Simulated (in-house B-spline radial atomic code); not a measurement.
# Hg³⁸⁺: excited configurations

How much energy does it take to promote electrons of Hg³⁸⁺ to other shells? Each configuration is solved by itself and compared with the reference.

Method: Dirac-Hartree-Fock, average of configuration, Fermi nucleus, basis-set limit. Code: in-house B-spline radial atomic code version 1.

### 1 The atom as given

* element: mercury (Z = 80)
* charge: +38
* electrons: 42
* configuration: [Kr] 4d6
* Hamiltonian: Dirac-Coulomb
* nucleus: Fermi, rms radius 5.465 fm

Outer shells as boxes (Hund's rule):

[Kr] 4d6
```
[Kr] core
4d [↑↓][↑ ][↑ ][↑ ][↑ ]
```

The boxes draw the filling by Hund's rule, which heavy ions in jj coupling don't follow; these runs average over all states of the configuration.

Input settings:

```ini
Z = 80
electrons = 42.0
configuration = [Kr] 4d6
hamiltonian = dirac
method = hf
spin_polarised = False
nucleus = fermi
rms_radius = 5.4648
mass_number = 202
atomic_mass = 201.970643604
speed_of_light = 137.035999084
```

From the earlier run of the reference: total energy -18790.562365 hartree. Levels, eight at most:

```csv
orbital,occupation,energy (eV),<r> (bohr)
3p3/2,4,-4510.23,0.1839
3d3/2,4,-4052.84,0.1602
3d5/2,6,-3958.15,0.1648
4s1/2,2,-2269.12,0.3692
4p1/2,2,-2140.84,0.3667
4p3/2,4,-2006.51,0.3900
4d3/2,2.4,-1810.36,0.3804
4d5/2,3.6,-1782.70,0.3872
```

### 2 Configuration [Ar] 3d10 4s2 4p5 4d6 8s1

The settings differ from step 1 so:

```diff
@@ -2,3 +2,3 @@
 electrons = 42.0
-configuration = [Kr] 4d6
+configuration = [Ar] 3d10 4s2 4p5 4d6 8s1
 hamiltonian = dirac
```

Results of the run (chosen fields of its result record, rounded):

```text
{
  "status": "converged",
  "iterations": 8,
  "energy [hartree]": {"total": -18730.2854416, "kinetic": 21722.5896742, "nuclear": -44540.5023231, "coulomb": 4380.66145239, "exact_exchange": -293.034245},
  "breit [hartree]": {"gaunt": 24.91634, "retardation": -2.614972, "frequency_dependence": -0.4971909},
  "qed [hartree]": {"self_energy": 19.01594, "uehling": -3.91272, "wichmann_kroll": 0.1740355},
  "recoil [hartree]": 0.03174577,
  "total_with_corrections [hartree]": -18693.1722673,
  "orbitals [hartree, bohr; first row names the columns]": [
    ["name", "occ", "eps", "<r>"],
    ["1s1/2", 2.0, -3137.1206, 0.016591],
    ["2s1/2", 2.0, -613.09968, 0.069198],
    ["2p1/2", 2.0, -589.70713, 0.056988],
    ["2p3/2", 4.0, -517.99959, 0.065609],
    ["3s1/2", 2.0, -194.53191, 0.1782],
    ["3p1/2", 2.0, -184.15607, 0.16889],
    ["3p3/2", 4.0, -167.72638, 0.1839],
    ["3d3/2", 4.0, -150.98995, 0.16002],
    ["3d5/2", 6.0, -147.50121, 0.16458],
    ["4s1/2", 2.0, -84.784368, 0.36772],
    ["4p1/2", 1.6667, -80.232964, 0.36485],
    ["4p3/2", 3.3333, -75.250734, 0.38777],
    ["4d3/2", 2.4, -68.012522, 0.378],
    ["4d5/2", 3.6, -66.983579, 0.38466],
    ["8s1/2", 1.0, -15.059364, 1.9468]
  ],
  "sum_r [bohr^k]": {"-1": 556.806, "1": 10.48016, "2": 6.988923},
  "energy_minus_base [hartree]": 60.2769238,
  "energy_minus_base_with_corrections [hartree]": 60.1947706
}
```

It took 1.2 s on 1 thread, shared host.

energy_minus_base is the energy less that of the reference run.

Radial density 4πr²n(r) and radial functions P(r) = rR(r):

```csv
r (bohr),4πr²n,4p3/2,4d5/2,8s1/2
0.00177,25.27,0.0121,0.0001,0.0840
0.00273,43.83,0.0265,0.0004,0.1086
0.00421,69.93,0.0572,0.0012,0.1323
0.00651,98.58,0.1198,0.0042,0.1453
0.0101,115.9,0.2389,0.0140,0.1286
0.0155,110.6,0.4308,0.0431,0.0599
0.0240,103.6,0.6817,0.1254,-0.0715
0.0370,131.6,0.8284,0.3215,-0.2034
0.0572,146.4,0.5250,0.6918,-0.1752
0.0883,116.2,-0.4270,1.1020,0.1168
0.136,134.9,-1.1766,0.9684,0.2988
0.211,78.17,-0.1207,-0.3326,-0.1686
0.325,51.79,1.7280,-1.7451,-0.2740
0.502,24.11,1.4165,-1.3766,0.4890
0.776,1.077,0.2566,-0.2909,-0.5022
1.20,0.2938,0.0066,-0.0101,0.5413
1.85,0.4000,0.0000,0.0000,-0.6324
2.86,0.1691,0.0000,0.0000,-0.4112
4.41,1.824e-05,0.0000,0.0000,-0.0043
6.81,1.401e-08,0.0000,0.0000,-0.0001
```

Clear maxima of the radial density (full grid of the record): 0.010, 0.046, 0.14, 1.2, 2.3 bohr.

X-ray form factor of the spherical density:

```
sinθ/λ (1/Å)  f (electrons)
           0         42.000
         0.1         41.521
         0.2         40.420
         0.3         39.213
         0.4         37.967
         0.6         34.694
         0.8         30.885
           1         27.144
         1.4         20.915
         1.8         16.840
         2.5         12.502
           4          6.658
           6          4.312
```

### 3 Configuration [Ar] 3d9 4s2 4p6 4d6 4f1

The settings differ from step 2 so:

```diff
@@ -2,3 +2,3 @@
 electrons = 42.0
-configuration = [Ar] 3d10 4s2 4p5 4d6 8s1
+configuration = [Ar] 3d9 4s2 4p6 4d6 4f1
 hamiltonian = dirac
```

Main fields:

```text
{
  "status": "converged",
  "iterations": 8,
  "energy [hartree]": {"total": -18701.6317309, "kinetic": 21699.2248037, "nuclear": -44502.0965369, "coulomb": 4391.23763647, "exact_exchange": -289.997634165},
  "breit [hartree]": {"gaunt": 24.84715, "retardation": -2.611852, "frequency_dependence": -0.5010206},
  "qed [hartree]": {"self_energy": 19.02469, "uehling": -3.913342, "wichmann_kroll": 0.1740736},
  "recoil [hartree]": 0.03176105,
  "total_with_corrections [hartree]": -18664.5802689,
  "orbitals [hartree, bohr; first row names the columns]": [
    ["name", "occ", "eps", "<r>"],
    ["1s1/2", 2.0, -3137.7051, 0.016591],
    ["2s1/2", 2.0, -613.72232, 0.069171],
    ["2p1/2", 2.0, -590.3654, 0.056959],
    ["2p3/2", 4.0, -518.62453, 0.065564],
    ["3s1/2", 2.0, -194.07897, 0.17773],
    ["3p1/2", 2.0, -183.76264, 0.16819],
    ["3p3/2", 4.0, -167.21531, 0.18309],
    ["3d3/2", 3.6, -150.87157, 0.15911],
    ["3d5/2", 5.4, -147.34651, 0.16363],
    ["4s1/2", 2.0, -83.87435, 0.36746],
    ["4p1/2", 2.0, -79.18331, 0.36472],
    ["4p3/2", 4.0, -74.185461, 0.38792],
    ["4d3/2", 2.4, -67.032473, 0.37792],
    ["4d5/2", 3.6, -65.998796, 0.38475],
    ["4f5/2", 0.42857, -57.785854, 0.35367],
    ["4f7/2", 0.57143, -57.502541, 0.35652]
  ],
  "sum_r [bohr^k]": {"-1": 556.326, "1": 9.091758, "2": 3.039536},
  "energy_minus_base [hartree]": 88.9306345,
  "energy_minus_base_with_corrections [hartree]": 88.786769
}
```

Wall time 1.3 s (1 thread, shared host).

### 4 Configuration [Ar] 3d9 4s2 4p6 4d6 5g1

The settings differ from step 3 so:

```diff
@@ -2,3 +2,3 @@
 electrons = 42.0
-configuration = [Ar] 3d9 4s2 4p6 4d6 4f1
+configuration = [Ar] 3d9 4s2 4p6 4d6 5g1
 hamiltonian = dirac
```

Main fields:

```text
{
  "status": "converged",
  "iterations": 8,
  "energy [hartree]": {"total": -18675.5912892, "kinetic": 21674.2053011, "nuclear": -44409.600645, "coulomb": 4348.51257459, "exact_exchange": -288.708519862},
  "breit [hartree]": {"gaunt": 24.83921, "retardation": -2.60936, "frequency_dependence": -0.5014237},
  "qed [hartree]": {"self_energy": 19.0281, "uehling": -3.913832, "wichmann_kroll": 0.1740955},
  "recoil [hartree]": 0.03182115,
  "total_with_corrections [hartree]": -18638.5426712,
  "orbitals [hartree, bohr; first row names the columns]": [
    ["name", "occ", "eps", "<r>"],
    ["1s1/2", 2.0, -3138.8812, 0.016591],
    ["2s1/2", 2.0, -614.95289, 0.069173],
    ["2p1/2", 2.0, -591.58503, 0.056962],
    ["2p3/2", 4.0, -519.85203, 0.065566],
    ["3s1/2", 2.0, -195.2541, 0.17761],
    ["3p1/2", 2.0, -184.94384, 0.16807],
    ["3p3/2", 4.0, -168.37004, 0.18291],
    ["3d3/2", 3.6, -152.05142, 0.15894],
    ["3d5/2", 5.4, -148.52127, 0.16344],
    ["4s1/2", 2.0, -84.583265, 0.36608],
    ["4p1/2", 2.0, -79.892402, 0.36319],
    ["4p3/2", 4.0, -74.840958, 0.38618],
    ["4d3/2", 2.4, -67.699171, 0.37583],
    ["4d5/2", 3.6, -66.651616, 0.38258],
    ["5g7/2", 0.44444, -31.542894, 0.65451],
    ["5g9/2", 0.55556, -31.512299, 0.65586]
  ],
  "sum_r [bohr^k]": {"-1": 555.1698, "1": 9.363262, "2": 3.346216},
  "energy_minus_base [hartree]": 114.971076,
  "energy_minus_base_with_corrections [hartree]": 114.824367
}
```

Wall time 1.3 s (1 thread, shared host).

### 5 Configuration [Kr] 4d5 7s1

The settings differ from step 4 so:

```diff
@@ -2,3 +2,3 @@
 electrons = 42.0
-configuration = [Ar] 3d9 4s2 4p6 4d6 5g1
+configuration = [Kr] 4d5 7s1
 hamiltonian = dirac
```

Main fields:

```text
{
  "status": "converged",
  "iterations": 8,
  "energy [hartree]": {"total": -18745.1088947, "kinetic": 21744.2091186, "nuclear": -44585.4998251, "coulomb": 4390.93026086, "exact_exchange": -294.748448984},
  "breit [hartree]": {"gaunt": 24.9803, "retardation": -2.6239, "frequency_dependence": -0.5008755},
  "qed [hartree]": {"self_energy": 19.02861, "uehling": -3.914018, "wichmann_kroll": 0.1741006},
  "recoil [hartree]": 0.03177982,
  "total_with_corrections [hartree]": -18707.9329046,
  "orbitals [hartree, bohr; first row names the columns]": [
    ["name", "occ", "eps", "<r>"],
    ["1s1/2", 2.0, -3136.6653, 0.016591],
    ["2s1/2", 2.0, -612.87014, 0.069202],
    ["2p1/2", 2.0, -589.45486, 0.056988],
    ["2p3/2", 4.0, -517.76681, 0.065608],
    ["3s1/2", 2.0, -194.34049, 0.17818],
    ["3p1/2", 2.0, -183.9776, 0.1687],
    ["3p3/2", 4.0, -167.54446, 0.18365],
    ["3d3/2", 4.0, -150.77582, 0.16002],
    ["3d5/2", 6.0, -147.28657, 0.16459],
    ["4s1/2", 2.0, -84.731774, 0.3677],
    ["4p1/2", 2.0, -79.989989, 0.3651],
    ["4p3/2", 4.0, -75.001847, 0.38811],
    ["4d3/2", 2.0, -67.892482, 0.37799],
    ["4d5/2", 3.0, -66.862653, 0.3847],
    ["7s1/2", 1.0, -20.418662, 1.4379]
  ],
  "sum_r [bohr^k]": {"-1": 557.3685, "1": 9.970019, "2": 5.069525},
  "energy_minus_base [hartree]": 45.4534707,
  "energy_minus_base_with_corrections [hartree]": 45.4341332
}
```

Run time: 1.1 s. Hardware: 1 thread, shared host.

### 6 Configuration [Ar] 3d9 4s2 4p6 4d6 6f1

The settings differ from step 5 so:

```diff
@@ -2,3 +2,3 @@
 electrons = 42.0
-configuration = [Kr] 4d5 7s1
+configuration = [Ar] 3d9 4s2 4p6 4d6 6f1
 hamiltonian = dirac
```

Main fields:

```text
{
  "status": "converged",
  "iterations": 8,
  "energy [hartree]": {"total": -18667.4798447, "kinetic": 21666.1519502, "nuclear": -44373.5385564, "coulomb": 4328.52520338, "exact_exchange": -288.618441925},
  "breit [hartree]": {"gaunt": 24.8437, "retardation": -2.610421, "frequency_dependence": -0.5014176},
  "qed [hartree]": {"self_energy": 19.02799, "uehling": -3.913812, "wichmann_kroll": 0.1740946},
  "recoil [hartree]": 0.03176685,
  "total_with_corrections [hartree]": -18630.4279433,
  "orbitals [hartree, bohr; first row names the columns]": [
    ["name", "occ", "eps", "<r>"],
    ["1s1/2", 2.0, -3139.3312, 0.016591],
    ["2s1/2", 2.0, -615.40288, 0.069173],
    ["2p1/2", 2.0, -592.03468, 0.056962],
    ["2p3/2", 4.0, -520.30211, 0.065567],
    ["3s1/2", 2.0, -195.73966, 0.17764],
    ["3p1/2", 2.0, -185.42605, 0.16809],
    ["3p3/2", 4.0, -168.85901, 0.18294],
    ["3d3/2", 3.6, -152.53046, 0.15897],
    ["3d5/2", 5.4, -149.00202, 0.16348],
    ["4s1/2", 2.0, -85.103986, 0.36595],
    ["4p1/2", 2.0, -80.410866, 0.36305],
    ["4p3/2", 4.0, -75.354606, 0.38595],
    ["4d3/2", 2.4, -68.209132, 0.37556],
    ["4d5/2", 3.6, -67.160136, 0.38228],
    ["6f5/2", 0.42857, -23.44909, 1.0944],
    ["6f7/2", 0.57143, -23.384961, 1.098]
  ],
  "sum_r [bohr^k]": {"-1": 554.719, "1": 9.801834, "2": 4.234724},
  "energy_minus_base [hartree]": 123.082521,
  "energy_minus_base_with_corrections [hartree]": 122.939095
}
```

Run time: 1.4 s. Hardware: 1 thread, shared host.

### 7 Energies above the reference

| net move | configuration | energy above the reference (eV) | with Breit, QED, recoil (eV) | largest <r> (bohr) |
| --- | --- | --- | --- | --- |
| 4d → 7s | [Kr] 4d5 7s1 | 1236.85 | 1236.33 | 1.44 |
| 4p → 8s | [Ar] 3d10 4s2 4p5 4d6 8s1 | 1640.22 | 1637.98 | 1.95 |
| 3d → 4f | [Ar] 3d9 4s2 4p6 4d6 4f1 | 2419.93 | 2416.01 | 0.388 |
| 3d → 5g | [Ar] 3d9 4s2 4p6 4d6 5g1 | 3128.52 | 3124.53 | 0.656 |
| 3d → 6f | [Ar] 3d9 4s2 4p6 4d6 6f1 | 3349.25 | 3345.34 | 1.10 |

Quantum defects of the promoted electron, δ = n − ζ/√(−2ε) with ζ = 39 and ε its orbital energy in hartree:

| promotion | δ |
| --- | --- |
| 4d → 7s | 0.897 |
| 4p → 8s | 0.894 |
| 3d → 5g | 0.088 |
| 3d → 6f | 0.301 |

**Reading.** At the bottom stands 4d → 7s (1236.85 eV), at the top 3d → 6f (3349.25 eV). Koopmans' estimate of the ionisation threshold is 1782.70 eV; 3 configurations exceed it by over 2 % and could autoionise. Two partly filled shells share a symmetry and can mix in the average, which may lower the energy, for: 3d → 4f; 3d → 5g; 3d → 6f. These are averages over configurations, without correlation, not spectroscopic levels.
